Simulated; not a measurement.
# Li2CdOsC6N6: one candidate of a structure search, part 3 of 3

Where does this trial cell of Li2CdOsC6N6 go when cell and atoms are let free?

DFT PBE, scalar-relativistic, plane waves, PAW.

## 4. Full relaxation

The end of the coarse run is made exact in the group found at a tolerance of 0.06 Å and reduced to its primitive cell. The moments had died out, so spin is switched off.

The input, input.yaml:

```yaml
crystal:
  lattice:
    - [0.0, 5.5616774815, 5.5616774815]
    - [5.5616774815, 0.0, 5.5616774815]
    - [5.5616774815, 5.5616774815, 0.0]
  atoms:
    - { symbol: Li, position: [0.25, 0.25, 0.25] }
    - { symbol: Li, position: [0.75, 0.75, 0.75] }
    - { symbol: Cd, position: [0.0, 0.0, 0.0] }
    - { symbol: Os, position: [0.5, 0.5, 0.5] }
    - { symbol: C, position: [0.7845435838, 0.2154564162, 0.2154564162] }
    - { symbol: C, position: [0.2154564162, 0.7845435838, 0.2154564162] }
    - { symbol: C, position: [0.2154564162, 0.2154564162, 0.7845435838] }
    - { symbol: C, position: [0.2154564162, 0.7845435838, 0.7845435838] }
    - { symbol: C, position: [0.7845435838, 0.2154564162, 0.7845435838] }
    - { symbol: C, position: [0.7845435838, 0.7845435838, 0.2154564162] }
    - { symbol: "N", position: [0.6788167514, 0.3211832486, 0.3211832486] }
    - { symbol: "N", position: [0.3211832486, 0.6788167514, 0.3211832486] }
    - { symbol: "N", position: [0.3211832486, 0.3211832486, 0.6788167514] }
    - { symbol: "N", position: [0.3211832486, 0.6788167514, 0.6788167514] }
    - { symbol: "N", position: [0.6788167514, 0.3211832486, 0.6788167514] }
    - { symbol: "N", position: [0.6788167514, 0.6788167514, 0.3211832486] }
basis:
  ecutwfc: 420
kpoints:
  mp_grid: { grid: [4, 4, 4] }
hamiltonian:
  xc: pbe
scf:
  occupations: { method: gaussian, width: 0.02 }
output:
  forces: true
  stress: true
  eigenvalues: true
relax:
  adjacent_minimum: "off"
  f_tol: 0.01
  max_steps: 80
  cell: { stress_tol: 0.05 }
```

On the command line:

```
$ dft run input.yaml --threads 1 --pin off --max-ram 2560MiB --backend cpu --events-out ev --progress --plain --runs-dir out
```

Standard output:

```text
Warning: RAYON_NUM_THREADS=1 ignored (pool sized by the plan → 1); use --threads N
Engine: dft, x86_64-unknown-linux-gnu
Pseudopotentials: kind: paw
Pseudopotential: Li, paw, valence charge 3, recommended cutoff 420 eV (normal), Li.paw
Pseudopotential: Cd, paw, valence charge 20, recommended cutoff 420 eV (normal), Cd.paw
Pseudopotential: Os, paw, valence charge 16, recommended cutoff 420 eV (normal), Os.paw
Pseudopotential: C, paw, valence charge 4, recommended cutoff 420 eV (normal), C.paw
Pseudopotential: N, paw, valence charge 5, recommended cutoff 420 eV (normal), N.paw
Functional definition: PBE
  parameter kappa = 0.804
  parameter beta = 0.06672455060314922
  exchange = pbe_x(kappa = kappa, mu = beta*pi^2/3)
  correlation = pbe_c(beta = beta)
Crystal: 16 atoms, lattice volume = 344.070 Å³
Basis set: ecut = 420 eV, 6735 PW (Γ), exchange–correlation on 108×108×108 points (8 copies of the dense FFT grid, shifted against one another)
Bands: 64, of which v1, the nominal top of the filled ones, is band 48 counted from 1 (47 counted from 0)
Symmetry: 48 space group operations
Space group: Fm-3m (ITA 225), of the structure as read, at distance tolerance 7.0e-5 Å
k-points: 8 of 64
Non-local potential: Li, projectors of the file, l = 0: 3, l = 1: 2, l = 2: 1
Non-local potential: Cd, projectors of the file, l = 0: 3, l = 1: 2, l = 2: 2, l = 3: 1
Non-local potential: Os, projectors of the file, l = 0: 3, l = 1: 2, l = 2: 2, l = 3: 1
Non-local potential: C, projectors of the file, l = 0: 2, l = 1: 2, l = 2: 1
Non-local potential: N, projectors of the file, l = 0: 2, l = 1: 2, l = 2: 1
PAW form: soft (Blöchl's): semilocal exchange-correlation on the pseudo side does not see the compensation charge
PAW one-centre angular grid: Li, 110 points (default); XC on 64 Gauss nodes
PAW one-centre angular grid: Cd, 590 points (default); XC on 64 Gauss nodes
PAW one-centre angular grid: Os, 590 points (default); XC on 64 Gauss nodes
PAW one-centre angular grid: C, 110 points (default); XC on 64 Gauss nodes
PAW one-centre angular grid: N, 110 points (default); XC on 64 Gauss nodes
Initial density: superposition of atomic densities (neutral atoms: chi_scale 0, normalization atom), corrected by the library's trained network
Initial wavefunctions: pseudopotential atomic-orbital guess
Functional: x = pbe(κ = 0.804, μ = 0.2195149727645171), c = pbe(β = 0.06672455060314922)
SCF iter   1: F=—  HF=-23851.896084 eV  |F-HF|=—  |Δ(HF+E_count)|=         —  Δρ=1.14e-2  dr2=1.87e0  ethr=1.77e-3  ⟨swp⟩=6.1  Hψ=2055  notcnv=0  defer=8
preconditioner: auto → Resta (q_TF=auto, 2.205 Å⁻¹)  ε∞=3.5  [insulator: Δε(μ)=2.246 eV  Ē_g=11.005 eV  σ=0.020 eV  W_gap=1.00  n_scr=58 (ndim 8)  ℏωp=17.5 eV  f_vac=0.348  D(μ)=0.00/eV (n_scr^D=0)  ε∞_Penn≈3.5]
SCF iter   2: F=—  HF=-23851.712305 eV  |F-HF|=—  |Δ(HF+E_count)|=   1.84e-1  Δρ=1.07e-2  dr2=6.09e-1  ethr=1.77e-3  ⟨swp⟩=2.0  Hψ=905  notcnv=0  defer=71
SCF iter   3: F=—  HF=-23851.629275 eV  |F-HF|=—  |Δ(HF+E_count)|=   8.30e-2  Δρ=2.40e-3  dr2=6.68e-2  ethr=6.34e-4  ⟨swp⟩=1.9  Hψ=618  notcnv=0  defer=71
SCF iter   4: F=—  HF=-23851.625820 eV  |F-HF|=—  |Δ(HF+E_count)|=   3.46e-3  Δρ=2.50e-3  dr2=2.57e-2  ethr=6.96e-5  ⟨swp⟩=2.1  Hψ=747  notcnv=0  defer=71
SCF iter   5: F=—  HF=-23851.622388 eV  |F-HF|=—  |Δ(HF+E_count)|=   3.43e-3  Δρ=5.96e-4  dr2=3.11e-3  ethr=2.67e-5  ⟨swp⟩=2.0  Hψ=953  notcnv=0  defer=71
SCF iter   6: F=—  HF=-23851.623556 eV  |F-HF|=—  |Δ(HF+E_count)|=   1.17e-3  Δρ=3.56e-4  dr2=7.72e-4  ethr=3.24e-6  ⟨swp⟩=2.0  Hψ=666  notcnv=0  defer=71
SCF iter   7: F=—  HF=-23851.623722 eV  |F-HF|=—  |Δ(HF+E_count)|=   1.66e-4  Δρ=1.49e-4  dr2=8.25e-5  ethr=8.05e-7  ⟨swp⟩=2.0  Hψ=697  notcnv=0  defer=71
SCF iter   8: F=—  HF=-23851.623653 eV  |F-HF|=—  |Δ(HF+E_count)|=   6.88e-5  Δρ=4.31e-5  dr2=5.53e-6  ethr=8.60e-8  ⟨swp⟩=2.0  Hψ=668  notcnv=0  defer=71
SCF iter   9: F=—  HF=-23851.623655 eV  |F-HF|=—  |Δ(HF+E_count)|=   1.97e-6  Δρ=1.06e-5  dr2=7.07e-7  ethr=5.76e-9  ⟨swp⟩=2.0  Hψ=822  notcnv=0  defer=71
SCF iter  10: F=-23851.623656 eV  HF=-23851.623655 eV  |F-HF|=1.61e-8  |Δ(HF+E_count)|=   3.21e-7  Δρ=2.85e-6  dr2=2.08e-8  ethr=1.04e-10  ⟨swp⟩=10.0  Hψ=2677  notcnv=0
SCF 1 converged in 10 iterations: F = -23851.623656 eV  dr2 = 2.08e-8
relax step   1: F+E_penalty+E_count = -23851.62365551 eV  Δ(F+E_penalty+E_count) = +0.000e0 eV  max|allowed force component| = 2.371e-2 eV/Å  Δτ_max = 0.0000 Å  P = +0.294 GPa  Ω = 344.070 Å³  (10 SCF iters, dr2 threshold 1.00e-7 eV, accepted)
Crystal: 16 atoms, lattice volume = 346.781 Å³
Basis set: ecut = 420 eV, 6855 PW (Γ), exchange–correlation on 108×108×108 points (8 copies of the dense FFT grid, shifted against one another)
Initial density: handed on by an earlier stage of this run
Initial wavefunctions: those handed on with the density
iter 1 solved again at ethr=8.92e-6 eV; its pass at ethr=3.10e-3 eV (dr2=8.56e-3 eV) is discarded
SCF iter   1: F=—  HF=-23851.622929 eV  |F-HF|=—  |Δ(HF+E_count)|=         —  Δρ=1.38e-3  dr2=6.70e-3  ethr=8.92e-6  ⟨swp⟩=2.8  Hψ=2151  notcnv=0
preconditioner: auto → Resta (q_TF=auto, 2.203 Å⁻¹)  ε∞=3.5  [insulator: Δε(μ)=1.610 eV  Ē_g=10.936 eV  σ=0.020 eV  W_gap=1.00  n_scr=58 (ndim 8)  ℏωp=17.4 eV  f_vac=0.364  D(μ)=0.00/eV (n_scr^D=0)  ε∞_Penn≈3.5]
SCF iter   2: F=—  HF=-23851.621932 eV  |F-HF|=—  |Δ(HF+E_count)|=   9.97e-4  Δρ=7.41e-4  dr2=2.33e-3  ethr=6.98e-6  ⟨swp⟩=2.9  Hψ=902  notcnv=0
SCF iter   3: F=—  HF=-23851.621590 eV  |F-HF|=—  |Δ(HF+E_count)|=   3.41e-4  Δρ=3.94e-4  dr2=4.87e-4  ethr=2.43e-6  ⟨swp⟩=2.6  Hψ=764  notcnv=0
SCF iter   4: F=—  HF=-23851.621487 eV  |F-HF|=—  |Δ(HF+E_count)|=   1.04e-4  Δρ=1.53e-4  dr2=9.51e-5  ethr=5.07e-7  ⟨swp⟩=2.0  Hψ=736  notcnv=0
SCF iter   5: F=—  HF=-23851.621405 eV  |F-HF|=—  |Δ(HF+E_count)|=   8.20e-5  Δρ=3.05e-5  dr2=8.86e-6  ethr=9.91e-8  ⟨swp⟩=2.0  Hψ=757  notcnv=0
SCF iter   6: F=—  HF=-23851.621405 eV  |F-HF|=—  |Δ(HF+E_count)|=   3.26e-7  Δρ=1.32e-5  dr2=1.38e-6  ethr=9.23e-9  ⟨swp⟩=2.2  Hψ=763  notcnv=0
SCF iter   7: F=-23851.621405 eV  HF=-23851.621405 eV  |F-HF|=1.26e-7  |Δ(HF+E_count)|=   4.84e-7  Δρ=5.42e-6  dr2=1.73e-7  ethr=2.26e-10  ⟨swp⟩=8.0  Hψ=2566  notcnv=0
SCF 2 converged in 7 iterations: F = -23851.621405 eV  dr2 = 1.73e-7
relax step   2: F+E_penalty+E_count = -23851.62140517 eV  Δ(F+E_penalty+E_count) = +2.250e-3 eV  max|allowed force component| = 2.180e-2 eV/Å  Δτ_max = 0.0061 Å  P = -0.010 GPa  Ω = 346.781 Å³  energy of the carried Pulay correction = -4.345e-3 eV  (7 SCF iters, dr2 threshold 2.17e-7 eV, accepted)
Crystal: 16 atoms, lattice volume = 346.404 Å³
iter 1 solved again at ethr=6.97e-7 eV; its pass at ethr=3.10e-3 eV (dr2=6.69e-4 eV) is discarded
SCF iter   1: F=—  HF=-23851.622375 eV  |F-HF|=—  |Δ(HF+E_count)|=         —  Δρ=5.03e-4  dr2=4.89e-4  ethr=6.97e-7  ⟨swp⟩=2.2  Hψ=1869  notcnv=0
preconditioner: auto → Resta (q_TF=auto, 2.203 Å⁻¹)  ε∞=3.5  [insulator: Δε(μ)=1.616 eV  Ē_g=10.951 eV  σ=0.020 eV  W_gap=1.00  n_scr=58 (ndim 8)  ℏωp=17.4 eV  f_vac=0.363  D(μ)=0.00/eV (n_scr^D=0)  ε∞_Penn≈3.5]
SCF iter   2: F=—  HF=-23851.622316 eV  |F-HF|=—  |Δ(HF+E_count)|=   5.88e-5  Δρ=2.42e-4  dr2=1.55e-4  ethr=5.10e-7  ⟨swp⟩=2.0  Hψ=816  notcnv=0
SCF iter   3: F=—  HF=-23851.622301 eV  |F-HF|=—  |Δ(HF+E_count)|=   1.57e-5  Δρ=1.39e-4  dr2=3.01e-5  ethr=1.62e-7  ⟨swp⟩=2.0  Hψ=637  notcnv=0
SCF iter   4: F=—  HF=-23851.622301 eV  |F-HF|=—  |Δ(HF+E_count)|=   4.01e-7  Δρ=5.77e-5  dr2=1.11e-5  ethr=3.13e-8  ⟨swp⟩=2.0  Hψ=768  notcnv=0
SCF iter   5: F=—  HF=-23851.622202 eV  |F-HF|=—  |Δ(HF+E_count)|=   9.87e-5  Δρ=9.70e-6  dr2=5.07e-7  ethr=1.16e-8  ⟨swp⟩=2.0  Hψ=768  notcnv=0
SCF iter   6: F=—  HF=-23851.622202 eV  |F-HF|=—  |Δ(HF+E_count)|=   2.58e-9  Δρ=3.96e-6  dr2=8.41e-8  ethr=5.28e-10  ⟨swp⟩=2.1  Hψ=692  notcnv=0
SCF iter   7: F=-23851.622202 eV  HF=-23851.622202 eV  |F-HF|=4.38e-9  |Δ(HF+E_count)|=  9.39e-10  Δρ=1.08e-6  dr2=6.81e-9  ethr=3.09e-11  ⟨swp⟩=9.5  Hψ=2164  notcnv=0
SCF 3 converged in 7 iterations: F = -23851.622202 eV  dr2 = 6.81e-9
relax step   3: F+E_penalty+E_count = -23851.62220246 eV  Δ(F+E_penalty+E_count) = -7.973e-4 eV  max|allowed force component| = 2.245e-3 eV/Å  Δτ_max = 0.0021 Å  P = -0.008 GPa  Ω = 346.404 Å³  energy of the carried Pulay correction = -3.744e-3 eV  (7 SCF iters, dr2 threshold 2.97e-8 eV, accepted)
Initial wavefunctions: pseudopotential atomic-orbital guess (no wavefunctions were taken with the density)
iter 1 solved again at ethr=2.25e-7 eV; its pass at ethr=3.10e-3 eV (dr2=2.16e-4 eV) is discarded
SCF iter   1: F=—  HF=-23851.625986 eV  |F-HF|=—  |Δ(HF+E_count)|=         —  Δρ=4.23e-5  dr2=5.83e-7  ethr=2.25e-7  ⟨swp⟩=3.2  Hψ=3554  notcnv=0
preconditioner: auto → Resta (q_TF=auto, 2.203 Å⁻¹)  ε∞=3.5  [insulator: Δε(μ)=1.615 eV  Ē_g=10.951 eV  σ=0.020 eV  W_gap=1.00  n_scr=58 (ndim 8)  ℏωp=17.4 eV  f_vac=0.363  D(μ)=0.00/eV (n_scr^D=0)  ε∞_Penn≈3.5]
SCF iter   2: F=—  HF=-23851.626279 eV  |F-HF|=—  |Δ(HF+E_count)|=   2.93e-4  Δρ=2.14e-5  dr2=1.42e-7  ethr=6.07e-10  ⟨swp⟩=2.2  Hψ=966  notcnv=0  defer=2
SCF iter   3: F=—  HF=-23851.626397 eV  |F-HF|=—  |Δ(HF+E_count)|=   1.18e-4  Δρ=5.50e-6  dr2=4.29e-8  ethr=1.48e-10  ⟨swp⟩=2.0  Hψ=848  notcnv=0  defer=2
SCF iter   4: F=—  HF=-23851.626402 eV  |F-HF|=—  |Δ(HF+E_count)|=   4.77e-6  Δρ=1.17e-6  dr2=1.95e-9  ethr=4.46e-11  ⟨swp⟩=2.0  Hψ=808  notcnv=0  defer=2
SCF iter   5: F=-23851.626402 eV  HF=-23851.626402 eV  |F-HF|=2.04e-10  |Δ(HF+E_count)|=   1.17e-7  Δρ=2.13e-7  dr2=7.50e-11  ethr=1.00e-12  ⟨swp⟩=4.0  Hψ=2081  notcnv=0
SCF 4 converged in 5 iterations: F = -23851.626402 eV  dr2 = 7.50e-11
relax step   4: F+E_penalty+E_count = -23851.62640201 eV  Δ(F+E_penalty+E_count) = -4.200e-3 eV  max|allowed force component| = 2.130e-3 eV/Å  Δτ_max = 0.0000 Å  P = +0.009 GPa  Ω = 346.404 Å³  stress off target by 8.86e-3 GPa  SCF on the basis re-selected at this cell (its energy is not comparable with the rows above)  (5 SCF iters)
basis re-selected at this cell: Δ(F+E_penalty+E_count) = -4.200e-3 eV, ΔP = +0.017 GPa vs the last step (what re-selecting the basis moved, of the pressure what is left beyond the Pulay correction that the steps carried, after the strain that the cell walked since its last selection, with what the two solves' SCF thresholds leave and, on support functions, any second-order correction that the steps lacked; it is no measure of the basis error at this ecutwfc). This SCF's stress stands 8.86e-3 GPa from its target on what of the cell is left free (relax.cell.stress_tol is 5.00e-2 GPa) and its largest allowed force component is 2.13e-3 eV/Å (relax.f_tol is 1.00e-2 eV/Å): within both
SCF converged after 5 iterations
Free energy (F): -23851.626402 eV
Harris-Foulkes:  -23851.626402 eV  (|F-HF|=2.04e-10)
Internal energy: -23851.626402 eV  (E = F + TS)
E sigma→0 (E₀):  -23851.626402 eV
Fermi energy:    2.749281 eV
--- Per-component energies (eV) ---
  E_band       = -1547.118609
  E_kinetic    = 2389.671259
  E_local      = -13112.006058  (includes V_loc(G=0)·N_el)
  E_nonlocal   = 419.071353
  E_hartree    = 5503.191794
  E_xc         = -1092.287369
  E_vxc        = -1318.484948  (∫ρ·V_xc dr)
  E_paw        = -14497.619527  (= ΣΔE_a)
  E_vpaw       = -931.754146  (= ΣTr[D̂ρ^β])
  E_aug_tail   = 0.000649  (compensation charges beyond the density's cutoff)
  E_ewald      = -3461.648503
  E_smearing   = -0.000000  (= −TS)
  E_closure    = -0.000000  (closes the sum)
  Σ components = -23851.626402   (vs F -23851.626402, Δ=0.00e0)
--- Forces (eV/Å), atoms counted from 1 ---
  atom   1  Li     0.00000000     0.00000000    -0.00000000
  atom   2  Li    -0.00000000     0.00000000    -0.00000000
  atom   3  Cd     0.00000000    -0.00000000    -0.00000000
  atom   4  Os     0.00000000    -0.00000000     0.00000000
  atom   5  C      0.00190241    -0.00000000     0.00000000
  atom   6  C      0.00000000     0.00190241     0.00000000
  atom   7  C      0.00000000     0.00000000     0.00190241
  atom   8  C     -0.00190241    -0.00000000    -0.00000000
  atom   9  C     -0.00000000    -0.00190241    -0.00000000
  atom  10  C     -0.00000000     0.00000000    -0.00190241
  atom  11  N      0.00212990     0.00000000     0.00000000
  atom  12  N      0.00000000     0.00212990     0.00000000
  atom  13  N      0.00000000     0.00000000     0.00212990
  atom  14  N     -0.00212990    -0.00000000     0.00000000
  atom  15  N     -0.00000000    -0.00212990    -0.00000000
  atom  16  N     -0.00000000    -0.00000000    -0.00212990
  max |Σ_I F_I| component: 1.19e-17 eV/Å
--- Stress (GPa, compression-positive) ---
        0.008862       0.000000       0.000000
        0.000000       0.008862      -0.000000
        0.000000      -0.000000       0.008862
  P = ⅓ Tr σ = 0.0089 GPa (0.089 kbar)
--- Band table (eV; the first three rows and the last of 8) ---
  k-point 0: bands = ["-98.9182", "-83.4735", "-60.0037", "-60.0037", "-60.0037", "-47.9348", "-47.9348", "-42.9874", "-42.9874", "-42.9874", "-16.1119", "-15.8018", "-15.8018", "-15.7714", "-15.7714", "-15.7714", "-7.5692", "-6.7341", "-6.7341", "-5.4187", "-5.4187", "-5.1054", "-5.1054", "-5.1054", "-4.9746", "-4.9746", "-4.9746", "-3.9377", "-3.3642", "-3.3642", "-3.3642", "-2.0280", "-2.0280", "-2.0280", "-1.8755", "-1.8755", "-1.8755", "-1.5704", "-1.5704", "-1.5704", "-1.3887", "-1.3887", "-1.3887", "0.1949", "0.1949", "1.5258", "1.5258", "1.5258", "3.5560", "4.5201", "5.5962", "5.5962", "5.5962", "5.9307", "5.9307", "5.9307", "6.5872", "6.5872", "6.5872", "7.2843", "7.2843", "7.2843", "7.3020", "7.3020"]
  k-point 1: bands = ["-98.9182", "-83.4735", "-60.0037", "-60.0037", "-60.0037", "-47.9348", "-47.9348", "-42.9874", "-42.9874", "-42.9874", "-16.1048", "-15.8045", "-15.8045", "-15.7796", "-15.7686", "-15.7686", "-7.5207", "-6.7095", "-6.7095", "-5.6513", "-5.6513", "-5.3337", "-4.9709", "-4.9709", "-4.9686", "-4.8206", "-4.8206", "-3.6605", "-3.3772", "-3.3528", "-3.3528", "-2.0363", "-2.0363", "-2.0281", "-1.9114", "-1.9114", "-1.8585", "-1.8585", "-1.8386", "-1.7120", "-1.4333", "-1.3171", "-1.3171", "0.3575", "0.3575", "1.6122", "1.6423", "1.6423", "3.7752", "4.5220", "5.4183", "5.4827", "5.4827", "5.8541", "5.8541", "6.0070", "6.7133", "6.7133", "6.7523", "6.9365", "6.9610", "6.9610", "7.1317", "7.3836"]
  k-point 2: bands = ["-98.9182", "-83.4735", "-60.0037", "-60.0037", "-60.0037", "-47.9348", "-47.9348", "-42.9874", "-42.9874", "-42.9874", "-16.0975", "-15.8070", "-15.8070", "-15.7881", "-15.7662", "-15.7662", "-7.4678", "-6.6819", "-6.6819", "-5.7903", "-5.7903", "-5.5179", "-4.9658", "-4.9658", "-4.9642", "-4.6237", "-4.6237", "-3.4082", "-3.3903", "-3.3438", "-3.3438", "-2.1080", "-2.1080", "-2.0642", "-2.0642", "-2.0145", "-1.8879", "-1.8764", "-1.8764", "-1.7916", "-1.4886", "-1.3272", "-1.3272", "0.5054", "0.5054", "1.7012", "1.7629", "1.7629", "4.1478", "4.3409", "5.2637", "5.2637", "5.3416", "5.9852", "5.9852", "6.1927", "6.3866", "6.7330", "6.7330", "6.9242", "6.9242", "7.0104", "7.0669", "7.0669"]
  k-point 7: bands = ["-98.9182", "-83.4735", "-60.0037", "-60.0037", "-60.0037", "-47.9348", "-47.9348", "-42.9874", "-42.9874", "-42.9874", "-16.0938", "-15.8174", "-15.8050", "-15.7725", "-15.7725", "-15.7712", "-7.4798", "-6.7887", "-6.6996", "-5.7496", "-5.4453", "-5.0631", "-5.0631", "-4.9617", "-4.9617", "-4.9613", "-4.8909", "-3.6679", "-3.3465", "-3.3465", "-3.2644", "-2.4351", "-2.4351", "-2.3194", "-1.9945", "-1.9303", "-1.9303", "-1.6066", "-1.5556", "-1.5556", "-1.5364", "-1.0999", "-1.0999", "0.2303", "0.4120", "1.7244", "1.7244", "1.9420", "4.3938", "4.3938", "5.3624", "5.5946", "5.5946", "5.6313", "5.7808", "5.9995", "5.9995", "6.1840", "6.4131", "6.8137", "6.9214", "6.9214", "6.9843", "7.0354"]
--- Relaxed structure (3 steps of the walk, 3 accepted, 1 SCFs on fresh bases) ---
  F+E_penalty+E_count = -23851.62640201 eV   max|allowed force component| = 2.130e-3 eV/Å   (the final SCF, on the basis selected at the relaxed cell)
  cell:  # Å, volume = 346.4042 Å³
    - [-3.98075940069968e-35, 5.574223811914557, 5.574223811914557]
    - [5.574223811914557, -1.5923037602798722e-35, 5.574223811914557]
    - [5.574223811914557, 5.574223811914557, 3.9807594006996796e-35]
  atoms:
    - { symbol: Li, position: [0.25, 0.25, 0.25] }
    - { symbol: Li, position: [0.7500000000000002, 0.7500000000000002, 0.7500000000000002] }
    - { symbol: Cd, position: [-6.457439699271528e-20, -3.533316061865457e-20, 4.995377880568525e-20] }
    - { symbol: Os, position: [0.5, 0.5, 0.5] }
    - { symbol: C, position: [0.7841833645706404, 0.21581663542935953, 0.21581663542935958] }
    - { symbol: C, position: [0.21581663542935953, 0.7841833645706404, 0.21581663542935958] }
    - { symbol: C, position: [0.21581663542935953, 0.21581663542935953, 0.7841833645706404] }
    - { symbol: C, position: [0.21581663542935947, 0.7841833645706405, 0.7841833645706404] }
    - { symbol: C, position: [0.7841833645706405, 0.21581663542935947, 0.7841833645706404] }
    - { symbol: C, position: [0.7841833645706405, 0.7841833645706405, 0.21581663542935947] }
    - { symbol: N, position: [0.6786734947437991, 0.3213265052562008, 0.3213265052562009] }
    - { symbol: N, position: [0.3213265052562008, 0.6786734947437991, 0.3213265052562009] }
    - { symbol: N, position: [0.3213265052562008, 0.3213265052562008, 0.6786734947437991] }
    - { symbol: N, position: [0.32132650525620066, 0.6786734947437993, 0.6786734947437993] }
    - { symbol: N, position: [0.6786734947437993, 0.32132650525620066, 0.6786734947437993] }
    - { symbol: N, position: [0.6786734947437993, 0.6786734947437993, 0.32132650525620066] }
```

Run time: 35 s. Hardware: 1 thread of Intel Xeon Platinum 8488C (Sapphire Rapids), shared host; peak memory 0.71 GiB.

Relaxation path:

```csv
step,energy from step 1 (eV/cell),largest force component (eV/Å),pressure (GPa),volume (Å³)
1,0.0000,0.0237,0.29,344.07
2,0.0023,0.0218,-0.01,346.78
3,0.0015,0.0022,-0.01,346.40
4,-0.0027,0.0021,0.01,346.40
```

Step 1 is the start. Step 4 repeats the geometry before it on a plane-wave basis chosen anew for that cell, so its energy need not be comparable with the rows above.

|  | before | after | change |
| --- | --- | --- | --- |
| a (Å) | 7.865 | 7.883 | +0.2 % |
| b (Å) | 7.865 | 7.883 | +0.2 % |
| c (Å) | 7.865 | 7.883 | +0.2 % |
| volume (Å³/atom) | 21.50 | 21.65 | +0.7 % |
| shortest distance (Å) | 1.176 | 1.176 | 0.0 % |
| space group (0.01 Å) | Fm-3m | Fm-3m | same |

Forces and stress were held to the start's 48 operations: a distortion of lower symmetry was not tested.

## 5. Results

What follows sums up all 3 parts. Changes of volume or cell count from the first structure of part 1.

| quantity | value |
| --- | --- |
| symmetry at the end (tolerance 0.02 Å) | space group Fm-3m (No. 225) |
| conventional cell | a = 11.148 Å, b = 11.148 Å, c = 11.148 Å, α = 90.00°, β = 90.00°, γ = 90.00° |
| volume | 21.65 Å³/atom |
| energy over the elements (uncorrected; H, N, O, F and Cl as molecules) | +0.41 eV/atom |
| gap on the mesh | 1.61 eV |

In words: The space group Fm-3m (No. 225) is kept, and the volume per atom grows by 26.4 % from the first guess. With a positive formation energy it can't be a ground state. No finished test with a distortion of lower symmetry is shown, so the end may be a saddle point. These runs have no spin-orbit coupling; with Os it would split and shift bands. Other magnetic orders were not searched.
